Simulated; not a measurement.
# Ni2Pt: a trial structure relaxed, part 2 of 2

Aim: relax Ni2Pt from this start, fluorite type (Fm-3m, No. 225), and see where it ends.

DFT PBE, scalar-relativistic, plane waves, PAW. The steps go on from the part before.

### 4 Full relaxation

input.yaml reads:

```yaml
crystal:
  lattice:
    - [0.0, 2.8543294716, 2.8543294716]
    - [2.8543294716, 0.0, 2.8543294716]
    - [2.8543294716, 2.8543294716, 0.0]
  atoms:
    - { symbol: Ni, position: [0.25, 0.25, 0.25], spin: 0.84 }
    - { symbol: Ni, position: [0.75, 0.75, 0.75], spin: 0.84 }
    - { symbol: Pt, position: [0.0, 0.0, 0.0], spin: 0.41 }
basis:
  ecutwfc: 420
kpoints:
  mp_grid: { grid: [14, 14, 14] }
hamiltonian:
  xc: pbe
scf:
  occupations: { method: gaussian, width: 0.1 }
output:
  forces: true
  stress: true
  eigenvalues: true
  populations: true
magnetization:
  spin_polarized: true
relax:
  adjacent_minimum: "off"
  f_tol: 0.01
  max_steps: 80
  cell: { stress_tol: 0.05 }
```

Launch:

```sh
$ dft run input.yaml --threads 1 --pin off --max-ram 2560MiB --backend cpu --events-out ev --progress --plain --runs-dir out
```

Log, shortened:

```text
Warning: RAYON_NUM_THREADS=1 ignored (pool sized by the plan → 1); use --threads N
[...]
Pseudopotentials: kind: paw
Pseudopotential: Ni, paw, valence charge 18, recommended cutoff 420 eV (normal), Ni.paw
Pseudopotential: Pt, paw, valence charge 18, recommended cutoff 420 eV (normal), Pt.paw
Functional definition: PBE
[...]
Crystal: 3 atoms, lattice volume = 46.510 Å³
Basis set: ecut = 420 eV, 893 PW (Γ), exchange–correlation on 54×54×54 points (8 copies of the dense FFT grid, shifted against one another)
Bands: 34, of which v1, the nominal top of the filled ones, is band 27 counted from 1 (26 counted from 0)
Symmetry: 48 space group operations
Space group: Fm-3m (ITA 225), of the structure as read, at distance tolerance 3.6e-5 Å
Magnetic group: BNS 225.116 (UNI 1618), of the structure as read, at distance tolerance 3.6e-5 Å
k-points: 104 of 2744
[...]
Starting moments: Σ|m| = 2.09 μB on 3 of 3 sites
[...]
        0.000000       0.004851       0.000000
        0.000000       0.000000       0.004851
  P = ⅓ Tr σ = 0.0049 GPa (0.049 kbar)
--- Band table (eV; the first three rows and the last of 208) ---
[...]
--- Relaxed structure (2 steps of the walk, 2 accepted, 1 SCFs on fresh bases) ---
  F+E_penalty+E_count = -24201.18977242 eV   max|allowed force component| = 3.331e-16 eV/Å   (the final SCF, on the basis selected at the relaxed cell)
  cell:  # Å, volume = 46.5383 Å³
    - [1.9107645123358464e-34, 2.8549173499467777, 2.8549173499467777]
    - [2.8549173499467777, 1.655995910691067e-34, 2.8549173499467777]
    - [2.8549173499467777, 2.8549173499467777, 1.146458707401508e-34]
  atoms:
    - { symbol: Ni, position: [0.25, 0.25, 0.25] }
    - { symbol: Ni, position: [0.75, 0.75, 0.75] }
    - { symbol: Pt, position: [5.857117072399507e-36, -3.3409558876152446e-52, -1.0777095413215093e-35] }
--- Löwdin populations: 3 sites ---
  site symbol       q [e]    m [muB]
     0     Ni     17.7060     0.7349
     1     Ni     17.7060     0.7349
     2     Pt     18.1219     0.4079
  spilling = 0.008633 (of n_electrons = 54.000000)
```

Wall time 88 s (1 thread of AMD EPYC 7R43 (Zen 3), shared host); peak memory 0.59 GiB.

Step by step:

```
step  energy from step 1 (eV/cell)  largest force component (eV/Å)  pressure (GPa)  volume (Å³)
   1                        0.0000                          0.0000            0.10        46.51
   2                        0.0000                          0.0000            0.01        46.54
   3                        0.0000                          0.0000            0.00        46.54
```

Step 1 is the start. Step 3 repeats the geometry before it on a plane-wave basis chosen anew for that cell, so its energy need not be comparable with the rows above.

Lengths and angles in the start's conventional setting:

|  | before | after | change |
| --- | --- | --- | --- |
| a (Å) | 5.709 | 5.710 | 0.0 % |
| b (Å) | 5.709 | 5.710 | 0.0 % |
| c (Å) | 5.709 | 5.710 | 0.0 % |
| volume (Å³/atom) | 15.50 | 15.51 | +0.1 % |
| shortest distance (Å) | 2.472 | 2.472 | 0.0 % |
| space group (0.01 Å) | Fm-3m | Fm-3m | same |

The run keeps the 48 symmetry operations of the start, so it could not have lowered the symmetry.

Per atom:

```csv
atom,moment in the atom's sphere (μB),Löwdin electrons
Ni1,0.75,17.71
Ni2,0.75,17.71
Pt3,0.36,18.12
```

The Löwdin counts miss 0.47 of the 54 electrons, which the atomic orbitals do not span, so they are no charges.

### 5 Changing settings: pseudopotentials.kind nc

input.yaml reads:

```yaml
crystal:
  lattice:
    - [0.0, 2.8549173499, 2.8549173499]
    - [2.8549173499, 0.0, 2.8549173499]
    - [2.8549173499, 2.8549173499, 0.0]
  atoms:
    - { symbol: Ni, position: [0.25, 0.25, 0.25], spin: 0.84 }
    - { symbol: Ni, position: [0.75, 0.75, 0.75], spin: 0.84 }
    - { symbol: Pt, position: [0.0, 0.0, 0.0], spin: 0.41 }
basis:
  ecutwfc: 420
kpoints:
  mp_grid: { grid: [14, 14, 14] }
hamiltonian:
  xc: pbe
  pseudopotentials: { kind: nc }
scf:
  occupations: { method: gaussian, width: 0.1 }
output:
  forces: true
  eigenvalues: true
  stress: true
magnetization:
  spin_polarized: true
```

Launch:

```sh
$ dft run input.yaml --threads 1 --pin off --max-ram 2560MiB --backend cpu --events-out ev --progress --plain --runs-dir out
```

Log:

```text
Warning: basis.ecutwfc = 420 eV is below the records' recommended 1400 eV, and the density's cutoff is lower with it unless basis.ecutrho_ratio is high enough to keep the records' density cutoff: compare with a run at a higher cutoff
Warning: RAYON_NUM_THREADS=1 ignored (pool sized by the plan → 1); use --threads N
Engine: dft, x86_64-unknown-linux-gnu
Pseudopotentials: kind: nc
Pseudopotential: Ni, nc, valence charge 18, recommended cutoff 1400 eV (normal), Ni.nc.paw
Pseudopotential: Pt, nc, valence charge 18, recommended cutoff 1142.878222 eV (normal), Pt.nc.paw
Functional definition: PBE
  parameter kappa = 0.804
  parameter beta = 0.06672455060314922
  exchange = pbe_x(kappa = kappa, mu = beta*pi^2/3)
  correlation = pbe_c(beta = beta)
Crystal: 3 atoms, lattice volume = 46.538 Å³
Basis set: ecut = 420 eV, 941 PW (Γ), exchange–correlation on 54×54×54 points (8 copies of the dense FFT grid, shifted against one another)
Bands: 34, of which v1, the nominal top of the filled ones, is band 27 counted from 1 (26 counted from 0)
Symmetry: 48 space group operations
Space group: Fm-3m (ITA 225), of the structure as read, at distance tolerance 3.6e-5 Å
Magnetic group: BNS 225.116 (UNI 1618), of the structure as read, at distance tolerance 3.6e-5 Å
k-points: 104 of 2744
Non-local potential: Ni, projectors of the file, l = 0: 2, l = 1: 2, l = 2: 2
Non-local potential: Pt, projectors of the file, l = 0: 2, l = 1: 2, l = 2: 2, l = 3: 2
Initial density: superposition of atomic densities (chi_scale 0.1, normalization cell)
Starting moments: Σ|m| = 2.09 μB on 3 of 3 sites
Initial wavefunctions: pseudopotential atomic-orbital guess
Functional: x = pbe(κ = 0.804, μ = 0.2195149727645171), c = pbe(β = 0.06672455060314922)
SCF iter   1: F=—  HF=-12545.730514 eV  |F-HF|=—  |Δ(HF+E_count)|=         —  Δρ=7.77e-1 (↑7.77e-1 ↓6.40e-1)  dr2=6.04e2  dr2_m=2.23e0  M=0.457 μB ∫|m|=0.462 μB  β_m=0.30  ethr=3.10e-3  ⟨swp⟩=6.3  Hψ=31861  notcnv=0
preconditioner: auto → Kerker (q_TF=auto, 2.797 Å⁻¹)  [metal: Δε(μ)=0.022 eV  Ē_g=11.368 eV  σ=0.100 eV  W_gap=0.12  n_scr=14 (ndim 8)  ℏωp=29.8 eV  f_vac=0.025  D(μ)=2.52/eV (n_scr^D=26)]
spin=Collinear: Kerker preconditioning applied to the charge; magnetization (m = ρ↑ − ρ↓) channel mixes plain (no charge-response kernel on spin).
SCF iter   2: F=—  HF=-12401.757340 eV  |F-HF|=—  |Δ(HF+E_count)|=    1.44e2  Δρ=4.77e-1 (↑4.77e-1 ↓3.97e-1)  dr2=1.73e2  dr2_m=7.38e-1  M=0.988 μB ∫|m|=1.002 μB  β_m=0.30  ethr=3.10e-3  ⟨swp⟩=4.1  Hψ=21170  notcnv=0  defer=350
SCF iter   3: F=—  HF=-12353.737584 eV  |F-HF|=—  |Δ(HF+E_count)|=    4.80e1  Δρ=2.43e-1 (↑2.29e-1 ↓2.43e-1)  dr2=8.60e1  dr2_m=5.59e-1  M=0.647 μB ∫|m|=0.656 μB  β_m=0.30  ethr=3.10e-3  ⟨swp⟩=4.4  Hψ=21648  notcnv=0  defer=272
SCF iter   4: F=—  HF=-12355.218960 eV  |F-HF|=—  |Δ(HF+E_count)|=    1.48e0  Δρ=2.20e-1 (↑2.20e-1 ↓1.98e-1)  dr2=6.08e1  dr2_m=1.43e-1  M=0.946 μB ∫|m|=0.966 μB  β_m=0.30  ethr=3.10e-3  ⟨swp⟩=4.0  Hψ=19450  notcnv=0  defer=304
SCF iter   5: F=—  HF=-12342.445203 eV  |F-HF|=—  |Δ(HF+E_count)|=    1.28e1  Δρ=6.53e-2 (↑6.22e-2 ↓6.53e-2)  dr2=8.60e0  dr2_m=1.06e-1  M=1.138 μB ∫|m|=1.173 μB  β_m=0.30  ethr=3.10e-3  ⟨swp⟩=3.3  Hψ=18143  notcnv=0  defer=267
SCF iter   6: F=—  HF=-12343.489358 eV  |F-HF|=—  |Δ(HF+E_count)|=    1.04e0  Δρ=9.62e-2 (↑8.46e-2 ↓9.62e-2)  dr2=1.46e1  dr2_m=6.43e-2  M=1.174 μB ∫|m|=1.220 μB  β_m=0.30  ethr=3.10e-3  ⟨swp⟩=2.9  Hψ=14133  notcnv=0  defer=307
SCF iter   7: F=—  HF=-12340.998146 eV  |F-HF|=—  |Δ(HF+E_count)|=    2.49e0  Δρ=1.43e-2 (↑1.37e-2 ↓1.43e-2)  dr2=2.63e-1  dr2_m=3.63e-2  M=1.265 μB ∫|m|=1.300 μB  β_m=1.00  ethr=3.10e-3  ⟨swp⟩=3.3  Hψ=15638  notcnv=0  defer=294
SCF iter   8: F=—  HF=-12341.009604 eV  |F-HF|=—  |Δ(HF+E_count)|=   1.15e-2  Δρ=1.63e-2 (↑1.01e-2 ↓1.63e-2)  dr2=2.56e-1  dr2_m=3.57e-2  M=1.535 μB ∫|m|=1.592 μB  β_m=1.00  ethr=4.88e-4  ⟨swp⟩=1.0  Hψ=8743  notcnv=0  defer=292
SCF iter   9: F=—  HF=-12341.012831 eV  |F-HF|=—  |Δ(HF+E_count)|=   3.23e-3  Δρ=1.48e-2 (↑7.09e-3 ↓1.48e-2)  dr2=1.91e-1  dr2_m=2.36e-2  M=1.756 μB ∫|m|=1.837 μB  β_m=1.00  ethr=4.74e-4  ⟨swp⟩=1.0  Hψ=6751  notcnv=0  defer=292
SCF iter  10: F=—  HF=-12340.995174 eV  |F-HF|=—  |Δ(HF+E_count)|=   1.77e-2  Δρ=4.18e-3 (↑4.18e-3 ↓3.21e-3)  dr2=2.82e-3  dr2_m=5.36e-3  M=1.873 μB ∫|m|=1.969 μB  β_m=1.00  ethr=3.53e-4  ⟨swp⟩=1.6  Hψ=7733  notcnv=0  defer=292
SCF iter  11: F=—  HF=-12340.997372 eV  |F-HF|=—  |Δ(HF+E_count)|=   2.20e-3  Δρ=2.15e-3 (↑1.88e-3 ↓2.15e-3)  dr2=8.61e-4  dr2_m=1.38e-3  M=1.920 μB ∫|m|=2.031 μB  β_m=0.30  ethr=5.23e-6  ⟨swp⟩=1.9  Hψ=10911  notcnv=0  defer=312
Mixer restart at iter 11: flushing history
spin-set hold released at iteration 11 (site moments contracting): the magnetisation degrees of freedom join the quasi-Newton model from the next iteration; the mixer history was flushed
SCF iter  12: F=—  HF=-12340.997694 eV  |F-HF|=—  |Δ(HF+E_count)|=   3.22e-4  Δρ=1.73e-3 (↑1.59e-3 ↓1.73e-3)  dr2=5.79e-4  dr2_m=9.61e-4  M=1.926 μB ∫|m|=2.039 μB  β_m=0.51  ethr=1.59e-6  ⟨swp⟩=1.0  Hψ=6756  notcnv=0  defer=312
SCF iter  13: F=—  HF=-12340.998521 eV  |F-HF|=—  |Δ(HF+E_count)|=   8.27e-4  Δρ=9.91e-4 (↑4.58e-4 ↓9.91e-4)  dr2=4.38e-4  dr2_m=1.65e-4  M=1.946 μB ∫|m|=2.069 μB  β_m=0.57  ethr=1.07e-6  ⟨swp⟩=2.0  Hψ=9581  notcnv=0  defer=312
SCF iter  14: F=—  HF=-12340.998654 eV  |F-HF|=—  |Δ(HF+E_count)|=   1.34e-4  Δρ=2.84e-4 (↑2.20e-4 ↓2.84e-4)  dr2=3.21e-5  dr2_m=3.52e-6  M=1.956 μB ∫|m|=2.084 μB  β_m=0.78  ethr=8.12e-7  ⟨swp⟩=2.0  Hψ=9305  notcnv=0  defer=312
SCF iter  15: F=—  HF=-12341.003262 eV  |F-HF|=—  |Δ(HF+E_count)|=   4.61e-3  Δρ=5.56e-5 (↑5.12e-5 ↓5.56e-5)  dr2=7.63e-6  dr2_m=1.17e-7  M=1.956 μB ∫|m|=2.084 μB  β_m=0.89  ethr=5.94e-8  ⟨swp⟩=2.4  Hψ=10755  notcnv=0  defer=312
SCF iter  16: F=—  HF=-12341.003270 eV  |F-HF|=—  |Δ(HF+E_count)|=   7.93e-6  Δρ=3.38e-5 (↑2.36e-5 ↓3.38e-5)  dr2=1.44e-6  dr2_m=1.50e-7  M=1.956 μB ∫|m|=2.084 μB  β_m=0.95  ethr=1.41e-8  ⟨swp⟩=2.0  Hψ=9527  notcnv=0  defer=312
SCF iter  17: F=—  HF=-12341.003272 eV  |F-HF|=—  |Δ(HF+E_count)|=   1.28e-6  Δρ=8.43e-6 (↑4.30e-6 ↓8.43e-6)  dr2=2.96e-8  dr2_m=1.25e-8  M=1.956 μB ∫|m|=2.084 μB  β_m=0.97  ethr=1.85e-10  ⟨swp⟩=10.9  Hψ=38119  notcnv=0
SCF iter  18: F=-12341.003272 eV  HF=-12341.003272 eV  |F-HF|=9.02e-10  |Δ(HF+E_count)|=   1.02e-8  Δρ=6.96e-7 (↑6.40e-7 ↓6.96e-7)  dr2=3.35e-10  dr2_m=6.00e-11  M=1.956 μB ∫|m|=2.084 μB  ethr=5.48e-11  ⟨swp⟩=3.4  Hψ=17567  notcnv=0
SCF 1 converged in 18 iterations: F = -12341.003272 eV  dr2 = 3.35e-10
SCF converged after 18 iterations
Magnetization: 1.9559 μB (27.9779 up, 26.0221 down)
Absolute magnetization: 2.0838 μB (∫|ρ↑−ρ↓|)
Spin contamination: 0.0208 ħ² per cell (⟨S²⟩ above its minimum at these occupations)
Per-site moments (μB) at R_I (Å): [(0.8343747898683722, 1.0198777671713182), (0.8343747898683719, 1.0198777671713177), (0.30204606919415317, 1.0198777671713177)]
Free energy (F): -12341.003272 eV
Harris-Foulkes:  -12341.003272 eV  (|F-HF|=9.02e-10)
Internal energy: -12340.982028 eV  (E = F + TS)
E sigma→0 (E₀):  -12340.992650 eV
Entropy (-TS):   -0.021244 eV (-7.081 meV/atom)
Fermi energy:    16.958890 eV
--- Per-component energies (eV) ---
  E_band       = -1346.667517
  E_kinetic    = 4398.425512
  E_local      = -9477.246508  (includes V_loc(G=0)·N_el)
  E_nonlocal   = -752.297555
  E_hartree    = 3009.426084
  E_xc         = -1698.943721
  E_vxc        = -1534.402378  (∫ρ·V_xc dr)
  E_ewald      = -7820.345841
  E_smearing   = -0.021244  (= −TS)
  E_closure    = 0.000000  (closes the sum)
  Σ components = -12341.003272   (vs F -12341.003272, Δ=0.00e0)
--- Forces (eV/Å), atoms counted from 1 ---
  atom   1  Ni    -0.00000000     0.00000000    -0.00000000
  atom   2  Ni     0.00000000    -0.00000000     0.00000000
  atom   3  Pt    -0.00000000     0.00000000    -0.00000000
  max |Σ_I F_I| component: 3.70e-17 eV/Å
--- Stress (GPa, compression-positive) ---
      -53.938162      -0.000000      -0.000000
       -0.000000     -53.938162      -0.000000
       -0.000000      -0.000000     -53.938162
  P = ⅓ Tr σ = -53.9382 GPa (-539.382 kbar)
--- Band table (eV; the first three rows and the last of 208) ---
  k-point 0 ↑: bands = ["-128.4561", "-128.4546", "-80.6389", "-73.9713", "-73.9713", "-73.9713", "-73.2459", "-73.2459", "-73.2459", "-36.4158", "-36.4158", "-36.4158", "6.5779", "11.4772", "11.4772", "11.8094", "11.8094", "11.8094", "13.2310", "13.2310", "13.2310", "13.4792", "13.4792", "15.4323", "15.4323", "15.4323", "16.0839", "16.0839", "18.6759", "24.7824", "24.7824", "24.7824", "25.9789", "25.9789"]
  k-point 1 ↑: bands = ["-128.4559", "-128.4508", "-80.4475", "-73.2400", "-73.2400", "-73.2320", "-72.7669", "-72.7669", "-72.6769", "-36.4047", "-36.4046", "-36.4046", "6.6689", "11.5122", "11.5122", "11.7817", "11.8121", "11.8121", "13.6667", "13.6806", "13.6806", "15.3411", "15.3427", "15.3427", "16.0858", "16.0858", "16.1060", "16.1060", "18.8082", "24.3043", "24.8058", "24.8058", "25.9826", "26.0429"]
  k-point 2 ↑: bands = ["-128.4548", "-128.4514", "-80.4235", "-73.2150", "-73.2150", "-72.7898", "-72.7898", "-72.7281", "-72.6689", "-36.4045", "-36.4045", "-36.4026", "6.9018", "11.5681", "11.5681", "11.7086", "11.8179", "11.8179", "13.5771", "13.7134", "13.7134", "15.2491", "15.2491", "15.7087", "16.0690", "16.0690", "16.1405", "16.1405", "19.0246", "23.3492", "24.4529", "24.4529", "25.7065", "26.1399"]
  k-point 103 ↓: bands = ["-127.9417", "-127.9399", "-80.1433", "-72.4665", "-71.9427", "-71.7972", "-71.7306", "-71.7133", "-71.5257", "-36.1784", "-36.1697", "-36.1687", "10.2404", "10.2915", "12.0484", "12.3237", "12.5916", "13.3887", "13.4306", "14.0024", "15.1787", "15.2542", "15.7832", "16.2745", "16.7057", "16.8394", "17.6522", "17.6862", "17.7609", "17.7972", "18.0614", "24.7365", "26.8018", "29.1573"]
```

Wall time 33 s (1 thread of AMD EPYC 7R43 (Zen 3), shared host); peak memory 0.44 GiB.

| run | ending | energy change | pressure (GPa) | gap (eV) | abs. moment (μB) | force (eV/Å) | cycles | time |
| --- | --- | --- | --- | --- | --- | --- | --- | --- |
| step 4 | converged | - | 0.0 | 0.00 | 1.97 | 0.00 | - | 88 s |
| variant | converged | not comparable | -53.9 | 0.00 | 2.08 | 0.00 | 18 | 33 s |

After a change of potentials the difference of the totals has no physical meaning; the pressure goes from 0.0 to -53.9 GPa and the absolute moment goes from 1.97 to 2.08 μB. The cutoff is far under what these potentials recommend, so these values carry a basis error that can be large.

### 6 Results

The summary covers parts 1 to 2. Changes of volume or cell count from the first structure of part 1.

Formation energies count from the elements, computed with the same settings in runs not shown here.

| quantity | value |
| --- | --- |
| cell (conventional) | a = 5.710 Å, b = 5.710 Å, c = 5.710 Å, α = 90.00°, β = 90.00°, γ = 90.00° |
| space group | Fm-3m (No. 225) |
| volume | 15.51 Å³/atom |
| gap on the mesh | none (metal) |
| formation energy from the elements | +0.428 eV/atom |
| largest moment | 0.75 μB |

The space group stayed Fm-3m, and from the first guess the volume went from 11.31 to 15.51 Å³/atom. The formation energy of +0.43 eV/atom is positive, so the elements lie lower than this structure; another structure of the compound can lie lower. The runs treat Pt without spin-orbit coupling.
